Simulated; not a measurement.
**ReSbC3: one candidate of a structure search**

Aim: relax a trial structure of ReSbC3 and see where it ends.

Computed with an electronic-structure code (DFT PBE, scalar-relativistic, plane waves, PAW, unless a step's input says otherwise).

## Step 1: The structure to begin with

It takes space group P6/mmm (No. 191, hexagonal). The conventional cell has a = 4.916 Å, b = 4.916 Å, c = 4.625 Å, α = 90.00°, β = 90.00°, γ = 120.00°. Re (site symmetry 6/mmm) is surrounded by 2 Sb at 2.31 Å. Sb (site symmetry 6/mmm) has 2 Re at 2.31 Å and 6 C at 2.46 Å as nearest neighbours. Around C (site symmetry mmm) lie 2 Sb at 2.46 Å and 4 C at 2.46 Å.

Structure file:

```cif
data_structure
_symmetry_space_group_name_H-M 'P 1'
_symmetry_Int_Tables_number 1
_cell_length_a 4.9156
_cell_length_b 4.9156
_cell_length_c 4.6250
_cell_angle_alpha 90.000
_cell_angle_beta 90.000
_cell_angle_gamma 120.000
_cell_volume 96.78
loop_
_atom_site_label
_atom_site_type_symbol
_atom_site_fract_x
_atom_site_fract_y
_atom_site_fract_z
_atom_site_occupancy
Re1 Re 0.00000 0.00000 0.50000 1
Sb1 Sb 0.00000 0.00000 0.00000 1
C1 C 0.50000 0.00000 0.00000 1
C2 C 0.00000 0.50000 0.00000 1
C3 C 0.50000 0.50000 0.00000 1
```

The cell is invented: random cell by space group and Wyckoff sites (P6/mmm, No. 191). Its size is a rough estimate.

## Step 2: The guess as it stands, on a coarse mesh

The input, input.yaml:

```yaml
crystal:
  lattice:
    - [4.91555176, 0.0, 0.0]
    - [-2.45777588, 4.2569927, 0.0]
    - [0.0, 0.0, 4.62503911]
  atoms:
    - { symbol: Re, position: [0.0, 0.0, 0.5] }
    - { symbol: Sb, position: [0.0, 0.0, 0.0] }
    - { symbol: C, position: [0.5, 0.0, 0.0] }
    - { symbol: C, position: [0.0, 0.5, 0.0] }
    - { symbol: C, position: [0.5, 0.5, 0.0] }
basis:
  ecutwfc: 420
kpoints:
  mp_grid: { grid: [6, 6, 4] }
hamiltonian:
  xc: pbe
scf:
  occupations: { method: gaussian, width: 0.1 }
  lower_state_search: "off"
output:
  forces: true
  stress: true
  eigenvalues: true
```

On the command line:

```
$ dft run input.yaml --threads 1 --pin off --max-ram 2048MiB --backend cpu --events-out ev --progress --plain --runs-dir out
```

What it wrote, shortened:

```text
[...]
SCF converged after 9 iterations
Free energy (F): -18083.071994 eV
[...]
E sigma→0 (E₀):  -18083.058778 eV
Entropy (-TS):   -0.026432 eV (-5.286 meV/atom)
Fermi energy:    6.830434 eV
[...]
--- Forces (eV/Å), atoms counted from 1 ---
  atom   1  Re    -0.00000000     0.00000000     0.00000000
  atom   2  Sb    -0.00000000    -0.00000000     0.00000000
  atom   3  C      0.00000000     0.00000000     0.00000000
  atom   4  C      0.00000000     0.00000000     0.00000000
  atom   5  C      0.00000000    -0.00000000     0.00000000
[...]
--- Stress (GPa, compression-positive) ---
      -11.420995      -0.000000       0.000000
        0.000000     -11.420995       0.000000
        0.000000       0.000000      33.916266
  P = ⅓ Tr σ = 3.6914 GPa (36.914 kbar)
--- Band table (eV; the first three rows and the last of 21) ---
  k-point 0: bands = ["-72.4346", "-34.4906", "-34.4437", "-34.4437", "-22.0258", "-21.8420", "-21.8420", "-21.8172", "-21.8172", "-6.4632", "-0.4861", "-0.4861", "-0.0794", "1.6423", "1.6423", "3.0888", "3.8954", "6.0565", "6.0565", "6.1674", "6.9035", "6.9035", "7.9056", "7.9056", [...]
[...]
```

It took 4.6 s on 1 thread of Arm Neoverse V2, shared host; peak memory 0.37 GiB.

From the probe: pressure 3.7 GPa, largest force 0.00 eV/Å, gap on this mesh none (metal). A cheap, loose relaxation comes first.

## Step 3: Rough relaxation on the coarse mesh

Changes to input.yaml since step 2:

```diff
@@ -24 +24,6 @@
   eigenvalues: true
+relax:
+  adjacent_minimum: "off"
+  f_tol: 0.04
+  max_steps: 70
+  cell: { stress_tol: 0.4 }
```

On the command line:

```
$ dft run input.yaml --threads 1 --pin off --max-ram 2048MiB --backend cpu --events-out ev --progress --plain --runs-dir out
```

What it wrote:

```text
Warning: RAYON_NUM_THREADS=1 ignored (pool sized by the plan → 1); use --threads N
Engine: dft, aarch64-unknown-linux-gnu
Pseudopotentials: kind: paw
Pseudopotential: Re, paw, valence charge 15, recommended cutoff 420 eV (normal), Re.paw
Pseudopotential: Sb, paw, valence charge 15, recommended cutoff 420 eV (normal), Sb.paw
Pseudopotential: C, paw, valence charge 4, recommended cutoff 420 eV (normal), C.paw
Functional definition: PBE
  parameter kappa = 0.804
  parameter beta = 0.06672455060314922
  exchange = pbe_x(kappa = kappa, mu = beta*pi^2/3)
  correlation = pbe_c(beta = beta)
Crystal: 5 atoms, lattice volume = 96.781 Å³
Basis set: ecut = 420 eV, 1905 PW (Γ), exchange–correlation on 72×72×64 points (8 copies of the dense FFT grid, shifted against one another)
Bands: 26, of which v1, the nominal top of the filled ones, is band 21 counted from 1 (20 counted from 0)
Symmetry: 24 space group operations
Space group: P6/mmm (ITA 191), of the structure as read, at distance tolerance 4.6e-5 Å
k-points: 21 of 144
Non-local potential: Re, projectors of the file, l = 0: 3, l = 1: 2, l = 2: 2, l = 3: 1
Non-local potential: Sb, projectors of the file, l = 0: 2, l = 1: 2, l = 2: 2, l = 3: 2
Non-local potential: C, projectors of the file, l = 0: 2, l = 1: 2, l = 2: 1
PAW form: soft (Blöchl's): semilocal exchange-correlation on the pseudo side does not see the compensation charge
PAW one-centre angular grid: Re, 590 points (default); XC on 64 Gauss nodes
PAW one-centre angular grid: Sb, 590 points (default); XC on 64 Gauss nodes
PAW one-centre angular grid: C, 110 points (default); XC on 64 Gauss nodes
Initial density: superposition of atomic densities (neutral atoms: chi_scale 0, normalization atom), corrected by the library's trained network
Initial wavefunctions: pseudopotential atomic-orbital guess
Functional: x = pbe(κ = 0.804, μ = 0.2195149727645171), c = pbe(β = 0.06672455060314922)
SCF iter   1: F=—  HF=-18083.168945 eV  |F-HF|=—  |Δ(HF+E_count)|=         —  Δρ=2.53e-2  dr2=1.60e0  ethr=1.77e-3  ⟨swp⟩=5.5  Hψ=2247  notcnv=0
preconditioner: auto → LDOS  [metal: Δε(μ)=0.051 eV  Ē_g=5.476 eV  σ=0.100 eV  W_gap=0.28  n_scr=20 (ndim 8)  ℏωp=18.5 eV  f_vac=0.069  D(μ)=4.56/eV (n_scr^D=40)  β→1.0]
SCF iter   2: F=—  HF=-18083.098691 eV  |F-HF|=—  |Δ(HF+E_count)|=   7.03e-2  Δρ=1.65e-2  dr2=4.08e-1  ethr=1.77e-3  ⟨swp⟩=2.0  Hψ=781  notcnv=0  defer=2
SCF iter   3: F=—  HF=-18083.072068 eV  |F-HF|=—  |Δ(HF+E_count)|=   2.66e-2  Δρ=2.64e-3  dr2=1.01e-2  ethr=9.73e-4  ⟨swp⟩=1.8  Hψ=568  notcnv=0  defer=4
SCF iter   4: F=—  HF=-18083.072045 eV  |F-HF|=—  |Δ(HF+E_count)|=   2.34e-5  Δρ=1.00e-3  dr2=2.26e-3  ethr=2.40e-5  ⟨swp⟩=1.6  Hψ=595  notcnv=0  defer=4
SCF iter   5: F=—  HF=-18083.071931 eV  |F-HF|=—  |Δ(HF+E_count)|=   1.14e-4  Δρ=2.82e-4  dr2=1.96e-4  ethr=5.39e-6  ⟨swp⟩=1.8  Hψ=582  notcnv=0  defer=4
SCF iter   6: F=—  HF=-18083.071939 eV  |F-HF|=—  |Δ(HF+E_count)|=   8.41e-6  Δρ=1.06e-4  dr2=2.03e-5  ethr=4.66e-7  ⟨swp⟩=1.5  Hψ=559  notcnv=0  defer=4
SCF iter   7: F=—  HF=-18083.071993 eV  |F-HF|=—  |Δ(HF+E_count)|=   5.43e-5  Δρ=4.45e-5  dr2=3.29e-6  ethr=4.83e-8  ⟨swp⟩=2.0  Hψ=650  notcnv=0  defer=2
SCF iter   8: F=—  HF=-18083.071994 eV  |F-HF|=—  |Δ(HF+E_count)|=   2.27e-7  Δρ=1.06e-5  dr2=2.32e-7  ethr=7.83e-9  ⟨swp⟩=1.5  Hψ=554  notcnv=0  defer=2
SCF iter   9: F=-18083.071994 eV  HF=-18083.071994 eV  |F-HF|=1.46e-9  |Δ(HF+E_count)|=   9.58e-9  Δρ=1.31e-6  dr2=2.77e-9  ethr=2.38e-10  ⟨swp⟩=4.9  Hψ=1857  notcnv=0
the search or the solves at the SCF's close seem to have found levels that the self-consistency loop had missed (the run counts 1). By its estimate they hold under 1e-12 electrons; where the run keeps them, the occupations were computed again with them
SCF 1 converged in 9 iterations: F = -18083.071994 eV  dr2 = 2.77e-9
relax step   1: F+E_penalty+E_count = -18083.07199372 eV  Δ(F+E_penalty+E_count) = +0.000e0 eV  max|allowed force component| = 7.363e-31 eV/Å  Δτ_max = 0.0000 Å  P = +3.691 GPa  Ω = 96.781 Å³  (9 SCF iters, dr2 threshold 1.00e-7 eV, accepted)
Crystal: 5 atoms, lattice volume = 97.551 Å³
Basis set: ecut = 420 eV, 1865 PW (Γ), exchange–correlation on 72×72×64 points (8 copies of the dense FFT grid, shifted against one another)
Initial density: handed on by an earlier stage of this run
Initial wavefunctions: those handed on with the density
iter 1 solved again at ethr=8.87e-4 eV; its pass at ethr=3.10e-3 eV (dr2=3.73e-1 eV) is discarded
SCF iter   1: F=—  HF=-18084.018542 eV  |F-HF|=—  |Δ(HF+E_count)|=         —  Δρ=1.22e-2  dr2=3.67e-1  ethr=8.87e-4  ⟨swp⟩=1.0  Hψ=3520  notcnv=0
preconditioner: auto → LDOS  [metal: Δε(μ)=0.016 eV  Ē_g=5.375 eV  σ=0.100 eV  W_gap=0.09  n_scr=20 (ndim 8)  ℏωp=18.4 eV  f_vac=0.051  D(μ)=5.42/eV (n_scr^D=58)  β→1.0]
SCF iter   2: F=—  HF=-18084.013051 eV  |F-HF|=—  |Δ(HF+E_count)|=   5.49e-3  Δρ=1.46e-2  dr2=4.05e-1  ethr=8.75e-4  ⟨swp⟩=2.1  Hψ=841  notcnv=0
SCF iter   3: F=—  HF=-18083.974556 eV  |F-HF|=—  |Δ(HF+E_count)|=   3.85e-2  Δρ=1.10e-3  dr2=6.57e-4  ethr=8.75e-4  ⟨swp⟩=1.6  Hψ=732  notcnv=0  defer=1
SCF iter   4: F=—  HF=-18083.974895 eV  |F-HF|=—  |Δ(HF+E_count)|=   3.39e-4  Δρ=3.83e-4  dr2=1.29e-4  ethr=1.56e-6  ⟨swp⟩=2.3  Hψ=866  notcnv=0  defer=1
SCF iter   5: F=—  HF=-18083.974949 eV  |F-HF|=—  |Δ(HF+E_count)|=   5.38e-5  Δρ=1.05e-4  dr2=1.34e-5  ethr=3.08e-7  ⟨swp⟩=2.5  Hψ=853  notcnv=0  defer=1
SCF iter   6: F=—  HF=-18083.974951 eV  |F-HF|=—  |Δ(HF+E_count)|=   1.89e-6  Δρ=2.94e-5  dr2=1.17e-6  ethr=3.20e-8  ⟨swp⟩=2.6  Hψ=918  notcnv=0  defer=1
SCF iter   7: F=-18083.974951 eV  HF=-18083.974951 eV  |F-HF|=9.37e-9  |Δ(HF+E_count)|=   9.11e-8  Δρ=4.49e-6  dr2=2.83e-8  ethr=1.19e-9  ⟨swp⟩=6.4  Hψ=2245  notcnv=0
SCF 2 converged in 7 iterations: F = -18083.974951 eV  dr2 = 2.83e-8
relax step   2: F+E_penalty+E_count = -18083.97495089 eV  Δ(F+E_penalty+E_count) = -9.030e-1 eV  max|allowed force component| = 7.428e-31 eV/Å  Δτ_max = 0.0000 Å  P = -1.704 GPa  Ω = 97.551 Å³  energy of the carried Pulay correction = -1.176e-3 eV  (7 SCF iters, dr2 threshold 5.00e-7 eV, accepted)
Crystal: 5 atoms, lattice volume = 90.286 Å³
Basis set: ecut = 420 eV, 1811 PW (Γ), exchange–correlation on 72×72×64 points (8 copies of the dense FFT grid, shifted against one another)
iter 1 solved again at ethr=3.44e-4 eV; its pass at ethr=3.10e-3 eV (dr2=1.45e-1 eV) is discarded
SCF iter   1: F=—  HF=-18084.454582 eV  |F-HF|=—  |Δ(HF+E_count)|=         —  Δρ=1.01e-2  dr2=1.42e-1  ethr=3.44e-4  ⟨swp⟩=1.0  Hψ=3375  notcnv=0
preconditioner: auto → LDOS  [metal: Δε(μ)=0.018 eV  Ē_g=5.671 eV  σ=0.100 eV  W_gap=0.10  n_scr=20 (ndim 8)  ℏωp=19.1 eV  f_vac=0.026  D(μ)=6.82/eV (n_scr^D=70)  β→1.0]
SCF iter   2: F=—  HF=-18084.431481 eV  |F-HF|=—  |Δ(HF+E_count)|=   2.31e-2  Δρ=5.91e-3  dr2=2.67e-2  ethr=3.37e-4  ⟨swp⟩=2.0  Hψ=866  notcnv=0
SCF iter   3: F=—  HF=-18084.430318 eV  |F-HF|=—  |Δ(HF+E_count)|=   1.16e-3  Δρ=3.73e-3  dr2=9.07e-3  ethr=6.36e-5  ⟨swp⟩=2.2  Hψ=915  notcnv=0
SCF iter   4: F=—  HF=-18084.428524 eV  |F-HF|=—  |Δ(HF+E_count)|=   1.79e-3  Δρ=8.15e-4  dr2=4.91e-4  ethr=2.16e-5  ⟨swp⟩=1.3  Hψ=607  notcnv=0
SCF iter   5: F=—  HF=-18084.428405 eV  |F-HF|=—  |Δ(HF+E_count)|=   1.19e-4  Δρ=1.87e-4  dr2=2.59e-5  ethr=1.17e-6  ⟨swp⟩=2.4  Hψ=874  notcnv=0
SCF iter   6: F=—  HF=-18084.428404 eV  |F-HF|=—  |Δ(HF+E_count)|=   7.63e-7  Δρ=4.46e-5  dr2=2.52e-6  ethr=6.16e-8  ⟨swp⟩=2.5  Hψ=980  notcnv=0
SCF iter   7: F=-18084.428404 eV  HF=-18084.428404 eV  |F-HF|=2.30e-8  |Δ(HF+E_count)|=   9.46e-8  Δρ=7.31e-6  dr2=4.31e-8  ethr=1.19e-9  ⟨swp⟩=6.5  Hψ=2384  notcnv=0
SCF 3 converged in 7 iterations: F = -18084.428404 eV  dr2 = 4.31e-8
relax step   3: F+E_penalty+E_count = -18084.42840415 eV  Δ(F+E_penalty+E_count) = -4.535e-1 eV  max|allowed force component| = 5.563e-29 eV/Å  Δτ_max = 0.0000 Å  P = +1.772 GPa  Ω = 90.286 Å³  energy of the carried Pulay correction = +6.022e-3 eV  (7 SCF iters, dr2 threshold 5.00e-7 eV, accepted)
Crystal: 5 atoms, lattice volume = 91.433 Å³
Basis set: ecut = 420 eV, 1847 PW (Γ), exchange–correlation on 72×72×64 points (8 copies of the dense FFT grid, shifted against one another)
iter 1 solved again at ethr=6.05e-5 eV; its pass at ethr=3.10e-3 eV (dr2=2.54e-2 eV) is discarded
SCF iter   1: F=—  HF=-18084.466479 eV  |F-HF|=—  |Δ(HF+E_count)|=         —  Δρ=4.05e-3  dr2=2.60e-2  ethr=6.05e-5  ⟨swp⟩=1.9  Hψ=3065  notcnv=0
preconditioner: auto → LDOS  [metal: Δε(μ)=0.008 eV  Ē_g=5.643 eV  σ=0.100 eV  W_gap=0.04  n_scr=20 (ndim 8)  ℏωp=19.0 eV  f_vac=0.025  D(μ)=7.00/eV (n_scr^D=82)  β→1.0]
SCF iter   2: F=—  HF=-18084.466963 eV  |F-HF|=—  |Δ(HF+E_count)|=   4.84e-4  Δρ=6.00e-3  dr2=2.61e-2  ethr=6.05e-5  ⟨swp⟩=2.1  Hψ=940  notcnv=0
SCF iter   3: F=—  HF=-18084.462648 eV  |F-HF|=—  |Δ(HF+E_count)|=   4.32e-3  Δρ=1.48e-3  dr2=1.21e-3  ethr=6.05e-5  ⟨swp⟩=1.3  Hψ=560  notcnv=0
SCF iter   4: F=—  HF=-18084.462510 eV  |F-HF|=—  |Δ(HF+E_count)|=   1.37e-4  Δρ=1.77e-4  dr2=1.49e-5  ethr=2.89e-6  ⟨swp⟩=1.8  Hψ=579  notcnv=0
SCF iter   5: F=—  HF=-18084.462396 eV  |F-HF|=—  |Δ(HF+E_count)|=   1.14e-4  Δρ=3.16e-5  dr2=5.67e-7  ethr=3.55e-8  ⟨swp⟩=2.2  Hψ=957  notcnv=0
SCF iter   6: F=-18084.462396 eV  HF=-18084.462397 eV  |F-HF|=3.76e-8  |Δ(HF+E_count)|=   2.72e-7  Δρ=8.08e-6  dr2=6.57e-8  ethr=1.19e-9  ⟨swp⟩=5.2  Hψ=2179  notcnv=0
SCF 4 converged in 6 iterations: F = -18084.462396 eV  dr2 = 6.57e-8
relax step   4: F+E_penalty+E_count = -18084.46239649 eV  Δ(F+E_penalty+E_count) = -3.399e-2 eV  max|allowed force component| = 1.588e-29 eV/Å  Δτ_max = 0.0000 Å  P = +0.174 GPa  Ω = 91.433 Å³  energy of the carried Pulay correction = +4.664e-3 eV  (6 SCF iters, dr2 threshold 5.00e-7 eV, accepted)
Crystal: 5 atoms, lattice volume = 91.372 Å³
Basis set: ecut = 420 eV, 1823 PW (Γ), exchange–correlation on 72×72×64 points (8 copies of the dense FFT grid, shifted against one another)
iter 1 solved again at ethr=6.58e-6 eV; its pass at ethr=3.10e-3 eV (dr2=2.76e-3 eV) is discarded
SCF iter   1: F=—  HF=-18084.465464 eV  |F-HF|=—  |Δ(HF+E_count)|=         —  Δρ=1.34e-3  dr2=2.92e-3  ethr=6.58e-6  ⟨swp⟩=1.9  Hψ=3024  notcnv=0
preconditioner: auto → LDOS  [metal: Δε(μ)=0.013 eV  Ē_g=5.667 eV  σ=0.100 eV  W_gap=0.07  n_scr=20 (ndim 8)  ℏωp=19.0 eV  f_vac=0.021  D(μ)=7.29/eV (n_scr^D=84)  β→1.0]
SCF iter   2: F=—  HF=-18084.465366 eV  |F-HF|=—  |Δ(HF+E_count)|=   9.79e-5  Δρ=1.77e-3  dr2=2.24e-3  ethr=6.58e-6  ⟨swp⟩=2.2  Hψ=880  notcnv=0
SCF iter   3: F=—  HF=-18084.464989 eV  |F-HF|=—  |Δ(HF+E_count)|=   3.76e-4  Δρ=2.65e-4  dr2=3.47e-5  ethr=5.32e-6  ⟨swp⟩=1.7  Hψ=567  notcnv=0
SCF iter   4: F=—  HF=-18084.464857 eV  |F-HF|=—  |Δ(HF+E_count)|=   1.33e-4  Δρ=7.09e-5  dr2=2.42e-6  ethr=8.25e-8  ⟨swp⟩=2.2  Hψ=703  notcnv=0
SCF iter   5: F=-18084.464857 eV  HF=-18084.464857 eV  |F-HF|=3.89e-10  |Δ(HF+E_count)|=   5.54e-7  Δρ=1.41e-5  dr2=1.24e-7  ethr=1.19e-9  ⟨swp⟩=6.2  Hψ=2458  notcnv=0
SCF 5 converged in 5 iterations: F = -18084.464857 eV  dr2 = 1.24e-7
relax step   5: F+E_penalty+E_count = -18084.46485711 eV  Δ(F+E_penalty+E_count) = -2.461e-3 eV  max|allowed force component| = 1.696e-30 eV/Å  Δτ_max = 0.0000 Å  P = +0.079 GPa  Ω = 91.372 Å³  energy of the carried Pulay correction = +4.681e-3 eV  (5 SCF iters, dr2 threshold 5.00e-7 eV, accepted)
Basis set: ecut = 420 eV, 1823 PW (Γ), exchange–correlation on 64×64×72 points (8 copies of the dense FFT grid, shifted against one another)
Initial wavefunctions: pseudopotential atomic-orbital guess (no wavefunctions were taken with the density)
iter 1 solved again at ethr=2.53e-7 eV; its pass at ethr=3.10e-3 eV (dr2=1.06e-4 eV) is discarded
SCF iter   1: F=—  HF=-18084.469096 eV  |F-HF|=—  |Δ(HF+E_count)|=         —  Δρ=3.62e-4  dr2=3.36e-5  ethr=2.53e-7  ⟨swp⟩=3.0  Hψ=3730  notcnv=0
preconditioner: auto → LDOS  [metal: Δε(μ)=0.011 eV  Ē_g=5.668 eV  σ=0.100 eV  W_gap=0.06  n_scr=20 (ndim 8)  ℏωp=19.0 eV  f_vac=0.022  D(μ)=7.32/eV (n_scr^D=84)  β→1.0]
SCF iter   2: F=—  HF=-18084.469241 eV  |F-HF|=—  |Δ(HF+E_count)|=   1.45e-4  Δρ=7.03e-5  dr2=3.47e-6  ethr=8.00e-8  ⟨swp⟩=2.0  Hψ=793  notcnv=0
SCF iter   3: F=—  HF=-18084.469243 eV  |F-HF|=—  |Δ(HF+E_count)|=   1.85e-6  Δρ=5.00e-5  dr2=1.48e-6  ethr=8.26e-9  ⟨swp⟩=2.0  Hψ=952  notcnv=0
SCF iter   4: F=—  HF=-18084.469242 eV  |F-HF|=—  |Δ(HF+E_count)|=   3.35e-7  Δρ=7.73e-6  dr2=4.00e-8  ethr=3.53e-9  ⟨swp⟩=2.1  Hψ=643  notcnv=0
SCF iter   5: F=-18084.469242 eV  HF=-18084.469242 eV  |F-HF|=1.56e-9  |Δ(HF+E_count)|=   3.64e-8  Δρ=1.26e-6  dr2=8.89e-10  ethr=7.62e-12  ⟨swp⟩=4.0  Hψ=2155  notcnv=0
SCF 6 converged in 5 iterations: F = -18084.469242 eV  dr2 = 8.89e-10
relax step   6: F+E_penalty+E_count = -18084.46924230 eV  Δ(F+E_penalty+E_count) = -4.385e-3 eV  max|allowed force component| = 2.196e-30 eV/Å  Δτ_max = 0.0000 Å  P = +0.146 GPa  Ω = 91.372 Å³  stress off target by 3.25e-1 GPa  SCF on the basis re-selected at this cell (its energy is not comparable with the rows above)  (5 SCF iters)
basis re-selected at this cell: Δ(F+E_penalty+E_count) = -4.385e-3 eV, ΔP = +0.068 GPa vs the last step (what re-selecting the basis moved, of the pressure what is left beyond the Pulay correction that the steps carried, after the strain that the cell walked since its last selection, with what the two solves' SCF thresholds leave and, on support functions, any second-order correction that the steps lacked; it is no measure of the basis error at this ecutwfc). The dense FFT grid was sized anew with the basis: this SCF ran on 32×32×36 points, the steps before it on 36×36×32, so part of this shift can come from that change (see relax.cell in the input reference). This SCF's stress stands 3.25e-1 GPa from its target on what of the cell is left free (relax.cell.stress_tol is 4.00e-1 GPa) and its largest allowed force component is 2.20e-30 eV/Å (relax.f_tol is 4.00e-2 eV/Å): within both
SCF converged after 5 iterations
Free energy (F): -18084.469242 eV
Harris-Foulkes:  -18084.469242 eV  (|F-HF|=1.56e-9)
Internal energy: -18084.432640 eV  (E = F + TS)
E sigma→0 (E₀):  -18084.450941 eV
Entropy (-TS):   -0.036602 eV (-7.320 meV/atom)
Fermi energy:    7.819564 eV
--- Per-component energies (eV) ---
  E_band       = -478.959799
  E_kinetic    = 974.359049
  E_local      = -3903.300664  (includes V_loc(G=0)·N_el)
  E_nonlocal   = 508.593907
  E_hartree    = 1579.659340
  E_xc         = -671.598148
  E_vxc        = -559.326738  (∫ρ·V_xc dr)
  E_paw        = -13532.323767  (= ΣΔE_a)
  E_vpaw       = -658.602969  (= ΣTr[D̂ρ^β])
  E_aug_tail   = -0.000075  (compensation charges beyond the density's cutoff)
  E_ewald      = -3039.822283
  E_smearing   = -0.036602  (= −TS)
  E_closure    = 0.000000  (closes the sum)
  Σ components = -18084.469242   (vs F -18084.469242, Δ=0.00e0)
--- Forces (eV/Å), atoms counted from 1 ---
  atom   1  Re     0.00000000     0.00000000     0.00000000
  atom   2  Sb     0.00000000    -0.00000000     0.00000000
  atom   3  C      0.00000000     0.00000000     0.00000000
  atom   4  C      0.00000000     0.00000000     0.00000000
  atom   5  C      0.00000000     0.00000000     0.00000000
  max |Σ_I F_I| component: 3.81e-30 eV/Å
--- Stress (GPa, compression-positive) ---
        0.056789       0.000000       0.000000
       -0.000000       0.056789       0.000000
        0.000000       0.000000       0.325043
  P = ⅓ Tr σ = 0.1462 GPa (1.462 kbar)
--- Band table (eV; the first three rows and the last of 21) ---
  k-point 0: bands = ["-71.5914", "-33.5694", "-33.5694", "-33.4526", "-21.1558", "-21.1558", "-21.1132", "-21.0175", "-21.0175", "-6.8608", "0.6358", "0.6358", "1.5101", "1.5101", "1.9978", "2.8144", "3.4398", "6.3892", "7.2851", "7.2851", "7.7470", "7.7470", "8.7898", "8.7898", "10.1990", "10.4788"]
  k-point 1: bands = ["-71.5913", "-33.5696", "-33.5696", "-33.4612", "-21.1558", "-21.1558", "-21.0863", "-21.0156", "-21.0156", "-6.7679", "0.6509", "0.6509", "1.4329", "1.4329", "1.8846", "2.8207", "3.1190", "6.5827", "7.3910", "7.3910", "7.5565", "7.5565", "8.3476", "9.1812", "9.1812", "10.5642"]
  k-point 2: bands = ["-71.5912", "-33.5698", "-33.5698", "-33.4698", "-21.1558", "-21.1558", "-21.0595", "-21.0138", "-21.0138", "-6.6694", "0.6662", "0.6662", "1.3589", "1.3589", "1.5939", "2.8271", "3.2382", "5.7162", "7.1476", "7.1476", "7.8516", "7.8516", "8.8485", "9.4595", "9.4595", "10.5654"]
  k-point 20: bands = ["-71.5912", "-33.5708", "-33.5708", "-33.4696", "-21.1547", "-21.1547", "-21.0560", "-21.0152", "-21.0152", "-4.1175", "-3.7882", "-3.7882", "2.7779", "2.9939", "4.7810", "4.7810", "5.7576", "5.7576", "7.5362", "7.5758", "7.5758", "8.0872", "8.0872", "9.8200", "9.8200", "10.0005"]
--- Relaxed structure (5 steps of the walk, 5 accepted, 1 SCFs on fresh bases) ---
  F+E_penalty+E_count = -18084.46924230 eV   max|allowed force component| = 2.196e-30 eV/Å   (the final SCF, on the basis selected at the relaxed cell)
  cell:  # Å, volume = 91.3724 Å³
    - [4.558808316114481, 0.0, 0.0]
    - [-2.2794041580572406, 3.9480438127389004, 0.0]
    - [0.0, 0.0, 5.076700470259395]
  atoms:
    - { symbol: Re, position: [2.2188815448013873e-36, 2.566044782311493e-35, 0.5] }
    - { symbol: Sb, position: [4.6292232138699087e-35, 1.3407525079295127e-35, 0.0] }
    - { symbol: C, position: [0.5, -3.6758768231459404e-36, 0.0] }
    - { symbol: C, position: [-2.7755575615628914e-17, 0.49999999999999994, 0.0] }
    - { symbol: C, position: [0.5, 0.49999999999999994, 0.0] }
```

Run time: 18 s. Hardware: 1 thread of Arm Neoverse V2, shared host; peak memory 0.39 GiB.

Step by step:

| step | energy from step 1 (eV/cell) | largest force component (eV/Å) | pressure (GPa) | volume (Å³) |
| --- | --- | --- | --- | --- |
| 1 | 0.0000 | 0.0000 | 3.69 | 96.78 |
| 2 | -0.9030 | 0.0000 | -1.70 | 97.55 |
| 3 | -1.3564 | 0.0000 | 1.77 | 90.29 |
| 4 | -1.3904 | 0.0000 | 0.17 | 91.43 |
| 5 | -1.3929 | 0.0000 | 0.08 | 91.37 |
| 6 | -1.3972 | 0.0000 | 0.15 | 91.37 |

Step 1 is the start. Step 6 repeats the geometry before it on a plane-wave basis chosen anew for that cell, so its energy need not be comparable with the rows above.

|  | before | after | change |
| --- | --- | --- | --- |
| a (Å) | 4.916 | 4.559 | -7.3 % |
| b (Å) | 4.916 | 4.559 | -7.3 % |
| c (Å) | 4.625 | 5.077 | +9.8 % |
| volume (Å³/atom) | 19.36 | 18.27 | -5.6 % |
| shortest distance (Å) | 2.313 | 2.279 | -1.4 % |
| space group (0.01 Å) | P6/mmm | P6/mmm | same |

Forces and stress were held to the start's 24 operations: a distortion of lower symmetry was not tested.

[end of part 1 of 3]
